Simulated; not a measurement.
# SrMo: one candidate structure, part 4 of 4

Where does SrMo go from the start given, cinnabar type (P3_221, No. 154)?

DFT PBE, scalar-relativistic, plane waves, PAW. Earlier steps stand in the parts before.

## 5. Relaxing cell and atoms

Input file input.yaml:

```yaml
crystal:
  lattice:
    - [5.3116948724, 0.0, 0.0]
    - [-2.6558474362, 4.6000626967, 0.0]
    - [0.0, 0.0, 6.2990241113]
  atoms:
    - { symbol: Sr, position: [0.6832191892, 0.0, 0.6666666667] }
    - { symbol: Sr, position: [0.0, 0.6832191892, 0.3333333333] }
    - { symbol: Sr, position: [0.3167808108, 0.3167808108, 0.0] }
    - { symbol: Mo, position: [0.5900958022, 0.0, 0.1666666667] }
    - { symbol: Mo, position: [0.0, 0.5900958022, 0.8333333333] }
    - { symbol: Mo, position: [0.4099041978, 0.4099041978, 0.5] }
basis:
  ecutwfc: 420
kpoints:
  mp_grid: { grid: [12, 12, 6] }
hamiltonian:
  xc: pbe
scf:
  occupations: { method: gaussian, width: 0.1 }
output:
  forces: true
  stress: true
  eigenvalues: true
relax:
  adjacent_minimum: "off"
  f_tol: 0.01
  max_steps: 80
  cell: { stress_tol: 0.05 }
```

Started as:

```sh
$ dft run input.yaml --threads 1 --pin off --max-ram 2560MiB --backend cpu --events-out ev --progress --plain --runs-dir out
```

What it wrote:

```text
Warning: RAYON_NUM_THREADS=1 ignored (pool sized by the plan → 1); use --threads N
Engine: dft, x86_64-unknown-linux-gnu
Pseudopotentials: kind: paw
Pseudopotential: Sr, paw, valence charge 10, recommended cutoff 420 eV (normal), Sr.paw
Pseudopotential: Mo, paw, valence charge 14, recommended cutoff 420 eV (normal), Mo.paw
Functional definition: PBE
  parameter kappa = 0.804
  parameter beta = 0.06672455060314922
  exchange = pbe_x(kappa = kappa, mu = beta*pi^2/3)
  correlation = pbe_c(beta = beta)
Crystal: 6 atoms, lattice volume = 153.911 Å³
Basis set: ecut = 420 eV, 2991 PW (Γ), exchange–correlation on 72×72×90 points (8 copies of the dense FFT grid, shifted against one another)
Bands: 44, of which v1, the nominal top of the filled ones, is band 36 counted from 1 (35 counted from 0)
Symmetry: 6 space group operations
Space group: P3221 (ITA 154), of the structure as read, at distance tolerance 5.4e-5 Å
k-points: 100 of 864 (time reversal used)
Non-local potential: Sr, projectors of the file, l = 0: 3, l = 1: 2, l = 2: 2
Non-local potential: Mo, projectors of the file, l = 0: 3, l = 1: 2, l = 2: 2, l = 3: 1
PAW form: soft (Blöchl's): semilocal exchange-correlation on the pseudo side does not see the compensation charge
PAW one-centre angular grid: Sr, 110 points (default); XC on 64 Gauss nodes
PAW one-centre angular grid: Mo, 590 points (default); XC on 64 Gauss nodes
Initial density: superposition of atomic densities (neutral atoms: chi_scale 0, normalization atom), corrected by the library's trained network
Initial wavefunctions: pseudopotential atomic-orbital guess
Functional: x = pbe(κ = 0.804, μ = 0.2195149727645171), c = pbe(β = 0.06672455060314922)
SCF iter   1: F=—  HF=-25490.536035 eV  |F-HF|=—  |Δ(HF+E_count)|=         —  Δρ=6.44e-3  dr2=7.61e-2  ethr=1.77e-3  ⟨swp⟩=7.7  Hψ=19572  notcnv=0
preconditioner: auto → Kerker (q_TF=auto, 2.404 Å⁻¹)  [metal: Δε(μ)=0.005 eV  Ē_g=8.584 eV  σ=0.100 eV  W_gap=0.03  n_scr=28 (ndim 8)  ℏωp=19.4 eV  f_vac=0.000  D(μ)=10.44/eV (n_scr^D=108)]
SCF iter   2: F=—  HF=-25490.530831 eV  |F-HF|=—  |Δ(HF+E_count)|=   5.20e-3  Δρ=3.00e-3  dr2=2.11e-2  ethr=1.06e-4  ⟨swp⟩=1.5  Hψ=5382  notcnv=0  defer=1
SCF iter   3: F=—  HF=-25490.528261 eV  |F-HF|=—  |Δ(HF+E_count)|=   2.57e-3  Δρ=7.03e-4  dr2=1.57e-3  ethr=2.93e-5  ⟨swp⟩=2.0  Hψ=5356  notcnv=0  defer=1
SCF iter   4: F=—  HF=-25490.528095 eV  |F-HF|=—  |Δ(HF+E_count)|=   1.67e-4  Δρ=1.90e-4  dr2=6.39e-5  ethr=2.17e-6  ⟨swp⟩=2.0  Hψ=5537  notcnv=0  defer=1
SCF iter   5: F=—  HF=-25490.528082 eV  |F-HF|=—  |Δ(HF+E_count)|=   1.28e-5  Δρ=7.38e-5  dr2=7.25e-6  ethr=8.88e-8  ⟨swp⟩=2.3  Hψ=6662  notcnv=0  defer=1
SCF iter   6: F=—  HF=-25490.528082 eV  |F-HF|=—  |Δ(HF+E_count)|=   4.21e-7  Δρ=1.65e-5  dr2=3.54e-7  ethr=1.01e-8  ⟨swp⟩=3.0  Hψ=8766  notcnv=0  defer=1
SCF iter   7: F=-25490.528082 eV  HF=-25490.528082 eV  |F-HF|=4.87e-10  |Δ(HF+E_count)|=   6.04e-8  Δρ=5.01e-6  dr2=3.56e-8  ethr=1.39e-10  ⟨swp⟩=10.2  Hψ=20661  notcnv=0
SCF 1 converged in 7 iterations: F = -25490.528082 eV  dr2 = 3.56e-8
relax step   1: F+E_penalty+E_count = -25490.52808235 eV  Δ(F+E_penalty+E_count) = +0.000e0 eV  max|allowed force component| = 2.407e-2 eV/Å  Δτ_max = 0.0000 Å  P = +0.001 GPa  Ω = 153.911 Å³  (7 SCF iters, dr2 threshold 1.00e-7 eV, accepted)
Crystal: 6 atoms, lattice volume = 153.956 Å³
Initial density: handed on by an earlier stage of this run
Initial wavefunctions: those handed on with the density
iter 1 solved again at ethr=3.00e-6 eV; its pass at ethr=3.10e-3 eV (dr2=2.16e-3 eV) is discarded
SCF iter   1: F=—  HF=-25490.528895 eV  |F-HF|=—  |Δ(HF+E_count)|=         —  Δρ=9.11e-4  dr2=2.69e-3  ethr=3.00e-6  ⟨swp⟩=3.1  Hψ=18354  notcnv=0
preconditioner: auto → Kerker (q_TF=auto, 2.404 Å⁻¹)  [metal: Δε(μ)=0.005 eV  Ē_g=8.585 eV  σ=0.100 eV  W_gap=0.03  n_scr=28 (ndim 8)  ℏωp=19.4 eV  f_vac=0.000  D(μ)=10.70/eV (n_scr^D=108)]
SCF iter   2: F=—  HF=-25490.528434 eV  |F-HF|=—  |Δ(HF+E_count)|=   4.61e-4  Δρ=4.35e-4  dr2=8.14e-4  ethr=3.00e-6  ⟨swp⟩=1.0  Hψ=4401  notcnv=0
SCF iter   3: F=—  HF=-25490.528234 eV  |F-HF|=—  |Δ(HF+E_count)|=   2.00e-4  Δρ=1.00e-4  dr2=4.46e-5  ethr=1.13e-6  ⟨swp⟩=2.2  Hψ=6123  notcnv=0
SCF iter   4: F=—  HF=-25490.528209 eV  |F-HF|=—  |Δ(HF+E_count)|=   2.47e-5  Δρ=4.48e-5  dr2=3.20e-6  ethr=6.20e-8  ⟨swp⟩=2.1  Hψ=6450  notcnv=0
SCF iter   5: F=—  HF=-25490.528211 eV  |F-HF|=—  |Δ(HF+E_count)|=   2.11e-6  Δρ=1.20e-5  dr2=2.80e-7  ethr=4.45e-9  ⟨swp⟩=2.5  Hψ=6768  notcnv=0
SCF iter   6: F=-25490.528211 eV  HF=-25490.528211 eV  |F-HF|=5.14e-9  |Δ(HF+E_count)|=   1.85e-8  Δρ=4.09e-6  dr2=2.65e-8  ethr=5.03e-11  ⟨swp⟩=6.3  Hψ=18092  notcnv=0
SCF 2 converged in 6 iterations: F = -25490.528211 eV  dr2 = 2.65e-8
relax step   2: F+E_penalty+E_count = -25490.52821112 eV  Δ(F+E_penalty+E_count) = -1.288e-4 eV  max|allowed force component| = 1.720e-2 eV/Å  Δτ_max = 0.0108 Å  P = -0.025 GPa  Ω = 153.956 Å³  energy of the carried Pulay correction = -3.487e-6 eV  (6 SCF iters, dr2 threshold 3.62e-8 eV, accepted)
Crystal: 6 atoms, lattice volume = 153.912 Å³
iter 1 solved again at ethr=4.71e-7 eV; its pass at ethr=3.10e-3 eV (dr2=3.39e-4 eV) is discarded
SCF iter   1: F=—  HF=-25490.528452 eV  |F-HF|=—  |Δ(HF+E_count)|=         —  Δρ=3.59e-4  dr2=4.16e-4  ethr=4.71e-7  ⟨swp⟩=3.1  Hψ=18206  notcnv=0
preconditioner: auto → Kerker (q_TF=auto, 2.404 Å⁻¹)  [metal: Δε(μ)=0.005 eV  Ē_g=8.584 eV  σ=0.100 eV  W_gap=0.03  n_scr=28 (ndim 8)  ℏωp=19.4 eV  f_vac=0.000  D(μ)=10.64/eV (n_scr^D=108)]
SCF iter   2: F=—  HF=-25490.528381 eV  |F-HF|=—  |Δ(HF+E_count)|=   7.07e-5  Δρ=1.69e-4  dr2=1.27e-4  ethr=4.71e-7  ⟨swp⟩=1.0  Hψ=4400  notcnv=0
SCF iter   3: F=—  HF=-25490.528350 eV  |F-HF|=—  |Δ(HF+E_count)|=   3.14e-5  Δρ=4.04e-5  dr2=7.43e-6  ethr=1.77e-7  ⟨swp⟩=2.3  Hψ=6164  notcnv=0
SCF iter   4: F=—  HF=-25490.528329 eV  |F-HF|=—  |Δ(HF+E_count)|=   2.05e-5  Δρ=1.73e-5  dr2=4.66e-7  ethr=1.03e-8  ⟨swp⟩=2.1  Hψ=6447  notcnv=0
SCF iter   5: F=—  HF=-25490.528329 eV  |F-HF|=—  |Δ(HF+E_count)|=   2.20e-8  Δρ=4.59e-6  dr2=3.67e-8  ethr=6.48e-10  ⟨swp⟩=2.3  Hψ=6755  notcnv=0
SCF iter   6: F=-25490.528329 eV  HF=-25490.528329 eV  |F-HF|=8.84e-10  |Δ(HF+E_count)|=   1.48e-9  Δρ=1.50e-6  dr2=3.47e-9  ethr=2.57e-11  ⟨swp⟩=6.0  Hψ=17065  notcnv=0
SCF 3 converged in 6 iterations: F = -25490.528329 eV  dr2 = 3.47e-9
relax step   3: F+E_penalty+E_count = -25490.52832908 eV  Δ(F+E_penalty+E_count) = -1.180e-4 eV  max|allowed force component| = 1.404e-3 eV/Å  Δτ_max = 0.0043 Å  P = -0.006 GPa  Ω = 153.912 Å³  energy of the carried Pulay correction = -9.159e-8 eV  (6 SCF iters, dr2 threshold 1.85e-8 eV, accepted)
Initial wavefunctions: pseudopotential atomic-orbital guess (no wavefunctions were taken with the density)
iter 1 solved again at ethr=2.05e-7 eV; its pass at ethr=3.10e-3 eV (dr2=1.48e-4 eV) is discarded
SCF iter   1: F=—  HF=-25490.528349 eV  |F-HF|=—  |Δ(HF+E_count)|=         —  Δρ=1.54e-6  dr2=3.16e-9  ethr=2.05e-7  ⟨swp⟩=3.6  Hψ=32642  notcnv=0
eigensolver tolerance schedule: the retry pair's looser diagonalisation over-reported the residual by 46735.55 of it (diagonalisation noise at an unbounded share of the residual, at the tolerance the schedule requests for it); recorded, not acted on — ethr = c·dr2/N_el stays at c = 1.0e-1
preconditioner: auto → Kerker (q_TF=auto, 2.404 Å⁻¹)  [metal: Δε(μ)=0.005 eV  Ē_g=8.584 eV  σ=0.100 eV  W_gap=0.03  n_scr=28 (ndim 8)  ℏωp=19.4 eV  f_vac=0.000  D(μ)=10.65/eV (n_scr^D=108)]
SCF iter   2: F=—  HF=-25490.528330 eV  |F-HF|=—  |Δ(HF+E_count)|=   1.93e-5  Δρ=1.06e-6  dr2=2.07e-9  ethr=4.39e-12  ⟨swp⟩=4.0  Hψ=14409  notcnv=0
SCF iter   3: F=—  HF=-25490.528330 eV  |F-HF|=—  |Δ(HF+E_count)|=  5.06e-10  Δρ=5.60e-7  dr2=7.18e-10  ethr=2.87e-12  ⟨swp⟩=1.8  Hψ=6009  notcnv=0
SCF iter   4: F=—  HF=-25490.528330 eV  |F-HF|=—  |Δ(HF+E_count)|=  1.71e-10  Δρ=2.75e-7  dr2=1.53e-10  ethr=1.00e-12  ⟨swp⟩=1.8  Hψ=6008  notcnv=0
iter 5 did not close the SCF: its close was put off for the readings that it lacked (scf_convergence_deferred on its scf_iter line)
SCF iter   5: F=-25490.528330 eV  HF=-25490.528330 eV  |F-HF|=0.00e0  |Δ(HF+E_count)|=  2.18e-11  Δρ=8.17e-8  dr2=1.03e-11  ethr=1.00e-12  ⟨swp⟩=1.0  Hψ=4400  notcnv=0
SCF iter   6: F=-25490.528330 eV  HF=-25490.528330 eV  |F-HF|=3.64e-12  |Δ(HF+E_count)|=    0.00e0  Δρ=4.70e-8  dr2=2.60e-12  ethr=1.00e-12  ⟨swp⟩=4.0  Hψ=16031  notcnv=0
SCF 4 converged in 6 iterations: F = -25490.528330 eV  dr2 = 2.60e-12
relax step   4: F+E_penalty+E_count = -25490.52833020 eV  Δ(F+E_penalty+E_count) = -1.123e-6 eV  max|allowed force component| = 1.406e-3 eV/Å  Δτ_max = 0.0000 Å  P = -0.006 GPa  Ω = 153.912 Å³  stress off target by 6.16e-3 GPa  SCF on the basis re-selected at this cell (its energy is not comparable with the rows above)  (6 SCF iters)
basis re-selected at this cell: Δ(F+E_penalty+E_count) = -1.123e-6 eV, ΔP = +0.000 GPa vs the last step (what re-selecting the basis moved, of the pressure what is left beyond the Pulay correction that the steps carried, after the strain that the cell walked since its last selection, with what the two solves' SCF thresholds leave and, on support functions, any second-order correction that the steps lacked; it is no measure of the basis error at this ecutwfc). This SCF's stress stands 6.16e-3 GPa from its target on what of the cell is left free (relax.cell.stress_tol is 5.00e-2 GPa) and its largest allowed force component is 1.41e-3 eV/Å (relax.f_tol is 1.00e-2 eV/Å): within both
SCF converged after 6 iterations
Free energy (F): -25490.528330 eV
Harris-Foulkes:  -25490.528330 eV  (|F-HF|=3.64e-12)
Internal energy: -25490.475102 eV  (E = F + TS)
E sigma→0 (E₀):  -25490.501716 eV
Entropy (-TS):   -0.053228 eV (-8.871 meV/atom)
Fermi energy:    11.358451 eV
--- Per-component energies (eV) ---
  E_band       = -688.992725
  E_kinetic    = 2059.559470
  E_local      = -5360.816787  (includes V_loc(G=0)·N_el)
  E_nonlocal   = 1047.534001
  E_hartree    = 1642.822956
  E_xc         = -1063.423158
  E_vxc        = -1163.893568  (∫ρ·V_xc dr)
  E_paw        = -17690.714133  (= ΣΔE_a)
  E_vpaw       = -557.021877  (= ΣTr[D̂ρ^β])
  E_aug_tail   = 0.000127  (compensation charges beyond the density's cutoff)
  E_ewald      = -6125.437578
  E_smearing   = -0.053228  (= −TS)
  E_closure    = -0.000000  (closes the sum)
  Σ components = -25490.528330   (vs F -25490.528330, Δ=0.00e0)
--- Forces (eV/Å), atoms counted from 1 ---
  atom   1  Sr    -0.00023513    -0.00000000    -0.00000000
  atom   2  Sr     0.00011756    -0.00020363    -0.00000000
  atom   3  Sr     0.00011756     0.00020363     0.00000000
  atom   4  Mo    -0.00140551    -0.00000000    -0.00000000
  atom   5  Mo     0.00070275    -0.00121721    -0.00000000
  atom   6  Mo     0.00070275     0.00121721     0.00000000
  max |Σ_I F_I| component: 7.18e-17 eV/Å
--- Stress (GPa, compression-positive) ---
       -0.006158      -0.000000      -0.000000
       -0.000000      -0.006158      -0.000000
       -0.000000      -0.000000      -0.005261
  P = ⅓ Tr σ = -0.0059 GPa (-0.059 kbar)
--- Band table (eV; the first three rows and the last of 100) ---
  k-point 0: bands = ["-49.0300", "-49.0223", "-49.0223", "-23.2036", "-23.2036", "-23.1728", "-23.1548", "-23.1247", "-23.1247", "-23.0887", "-23.0887", "-23.0866", "-22.7431", "-22.6714", "-22.6714", "-5.1377", "-5.1377", "-5.0551", "-5.0239", "-4.9407", "-4.9407", "-4.7369", "-4.7195", "-4.7195", "7.1394", "9.4513", "9.4513", "10.3348", "10.3348", "10.6034", "10.6570", "10.8399", "10.8399", "11.1182", "11.1182", "11.3770", "11.3770", "11.5938", "11.6867", "11.8679", "11.8679", "11.9960", "13.6061", "14.0697"]
  k-point 1: bands = ["-49.0297", "-49.0239", "-49.0209", "-23.2202", "-23.1856", "-23.1846", "-23.1489", "-23.1321", "-23.1177", "-23.0986", "-23.0899", "-23.0838", "-22.7305", "-22.6759", "-22.6654", "-5.1522", "-5.1337", "-5.0939", "-4.9744", "-4.9362", "-4.9260", "-4.7565", "-4.7411", "-4.7179", "7.3038", "9.4741", "9.5646", "10.0411", "10.2999", "10.5081", "10.7008", "10.7297", "10.8881", "11.0416", "11.3059", "11.3826", "11.5658", "11.5814", "11.8231", "11.8768", "11.9467", "12.0839", "13.2837", "13.4306"]
  k-point 2: bands = ["-49.0288", "-49.0257", "-49.0201", "-23.2284", "-23.2062", "-23.1722", "-23.1392", "-23.1371", "-23.1163", "-23.1065", "-23.0963", "-23.0838", "-22.7027", "-22.6764", "-22.6651", "-5.1607", "-5.1435", "-5.1315", "-4.9143", "-4.9070", "-4.8987", "-4.8042", "-4.7827", "-4.7298", "7.7657", "9.2129", "9.7149", "9.7829", "10.3038", "10.3298", "10.6765", "10.8540", "10.9658", "11.0592", "11.1679", "11.3151", "11.6531", "11.7823", "12.1018", "12.1430", "12.1623", "12.2068", "12.7896", "12.9216"]
  k-point 99: bands = ["-49.0272", "-49.0236", "-49.0236", "-23.2460", "-23.2323", "-23.2323", "-23.1330", "-23.1330", "-23.1175", "-23.0903", "-23.0903", "-23.0849", "-22.6592", "-22.6592", "-22.6464", "-5.2989", "-5.1813", "-5.1813", "-4.8924", "-4.8924", "-4.8215", "-4.7601", "-4.7601", "-4.7302", "9.6813", "9.7799", "9.7799", "10.0690", "10.2558", "10.2558", "10.5243", "10.5243", "10.7288", "10.9666", "10.9666", "11.1677", "11.4761", "11.4761", "11.6868", "11.7693", "12.6803", "12.6803", "12.9194", "12.9194"]
--- Relaxed structure (3 steps of the walk, 3 accepted, 1 SCFs on fresh bases) ---
  F+E_penalty+E_count = -25490.52833020 eV   max|allowed force component| = 1.406e-3 eV/Å   (the final SCF, on the basis selected at the relaxed cell)
  cell:  # Å, volume = 153.9123 Å³
    - [5.312222101433878, 3.9022785371795517e-20, 3.751689297509555e-20]
    - [-2.656111050716939, 4.600519290386894, -1.8758446487544248e-20]
    - [4.449047227050629e-20, 1.4487841410446258e-32, 6.297821907653966]
  atoms:
    - { symbol: Sr, position: [0.6844318365918206, 1.0092214969917697e-19, 0.6666666666666666] }
    - { symbol: Sr, position: [-1.1102509416759505e-16, 0.6844318365918204, 0.3333333333333333] }
    - { symbol: Sr, position: [0.3155681634081795, 0.3155681634081795, -1.4764209046327931e-34] }
    - { symbol: Mo, position: [0.5897410628455737, 3.394378907329438e-20, 0.16666666666666666] }
    - { symbol: Mo, position: [-6.97926269851458e-21, 0.5897410628455737, 0.8333333333333331] }
    - { symbol: Mo, position: [0.41025893715442635, 0.41025893715442635, 0.5] }
```

It took 6.9 min on 1 thread of AMD EPYC 7R43 (Zen 3), shared host; peak memory 0.76 GiB.

The steps of the relaxation:

```csv
step,energy from step 1 (eV/cell),largest force component (eV/Å),pressure (GPa),volume (Å³)
1,0.0000,0.0241,0.00,153.91
2,-0.0001,0.0172,-0.02,153.96
3,-0.0002,0.0014,-0.01,153.91
4,-0.0002,0.0014,-0.01,153.91
```

Step 1 is the start. Step 4 repeats the geometry before it on a plane-wave basis chosen anew for that cell, so its energy need not be comparable with the rows above.

|  | before | after | change |
| --- | --- | --- | --- |
| a (Å) | 5.312 | 5.312 | 0.0 % |
| b (Å) | 5.312 | 5.312 | 0.0 % |
| c (Å) | 6.299 | 6.298 | 0.0 % |
| volume (Å³/atom) | 25.65 | 25.65 | 0.0 % |
| shortest distance (Å) | 2.913 | 2.911 | -0.1 % |
| space group (0.01 Å) | P3_221 | P3_221 | same |

Forces and stress were held to the start's 6 operations: a distortion of lower symmetry was not tested.

## 6. Changed: dispersion d4

Input file input.yaml:

```yaml
crystal:
  lattice:
    - [5.3122221014, 0.0, 0.0]
    - [-2.6561110507, 4.6005192904, 0.0]
    - [0.0, 0.0, 6.2978219077]
  atoms:
    - { symbol: Sr, position: [0.6844318366, 0.0, 0.6666666667] }
    - { symbol: Sr, position: [0.0, 0.6844318366, 0.3333333333] }
    - { symbol: Sr, position: [0.3155681634, 0.3155681634, 0.0] }
    - { symbol: Mo, position: [0.5897410628, 0.0, 0.1666666667] }
    - { symbol: Mo, position: [0.0, 0.5897410628, 0.8333333333] }
    - { symbol: Mo, position: [0.4102589372, 0.4102589372, 0.5] }
basis:
  ecutwfc: 420
kpoints:
  mp_grid: { grid: [12, 12, 6] }
hamiltonian:
  xc: pbe
  dispersion: d4
scf:
  occupations: { method: gaussian, width: 0.1 }
output:
  forces: true
  eigenvalues: true
  stress: true
```

Started as:

```sh
$ dft run input.yaml --threads 1 --pin off --max-ram 2560MiB --backend cpu --events-out ev --progress --plain --runs-dir out
```

What it wrote, cut to the lines that bear on the results:

```text
Warning: RAYON_NUM_THREADS=1 ignored (pool sized by the plan → 1); use --threads N
[...]
[... 4 set-up lines as earlier in the session ...]
[...]
Crystal: 6 atoms, lattice volume = 153.912 Å³
[...]
  atom   3  Sr    -0.00177643    -0.00307687    -0.00000000
  atom   4  Mo     0.00112985     0.00000000     0.00000000
  atom   5  Mo    -0.00056493     0.00097848     0.00000000
  atom   6  Mo    -0.00056493    -0.00097848    -0.00000000
[...]
--- Stress (GPa, compression-positive) ---
       -1.806939       0.000000       0.000000
        0.000000      -1.806939       0.000000
        0.000000       0.000000      -1.804547
  P = ⅓ Tr σ = -1.8061 GPa (-18.061 kbar)
--- Band table (eV; the first three rows and the last of 100) ---
[...]
```

It took 75 s on 1 thread of AMD EPYC 7R43 (Zen 3), shared host; peak memory 0.72 GiB.

| run | ending | energy change | pressure (GPa) | gap (eV) | force (eV/Å) | cycles | time |
| --- | --- | --- | --- | --- | --- | --- | --- |
| step 5 | converged | 0 | 0.0 | 0.00 | 0.00 | - | 6.9 min |
| variant | converged | -285.5 meV/atom (offset of the dispersion model) | -1.8 | 0.00 | 0.00 | 7 | 75 s |

Changing the dispersion term moves the energy by -285.5 meV/atom, and the pressure goes from 0.0 to -1.8 GPa. The dispersion term adds attraction between atoms and pulls the pressure down.

## 7. Results

What follows sums up all 4 parts. Changes of volume or cell count from the first structure of part 1.

Formation energies count from the elements, computed with the same settings in runs not shown here.

| quantity | value |
| --- | --- |
| cell | a = 5.312 Å, b = 5.312 Å, c = 6.298 Å, α = 90.00°, β = 90.00°, γ = 120.00° |
| space group | P3_221 (No. 154) |
| volume | 25.65 Å³/atom |
| gap on the mesh | none (metal) |
| formation energy from the elements | +1.706 eV/atom |

What this shows: The space group stayed P3_221, and from the first guess the volume went from 24.16 to 25.65 Å³/atom. The formation energy of +1.71 eV/atom is positive, so the elements lie lower than this structure; another structure of the compound can lie lower.
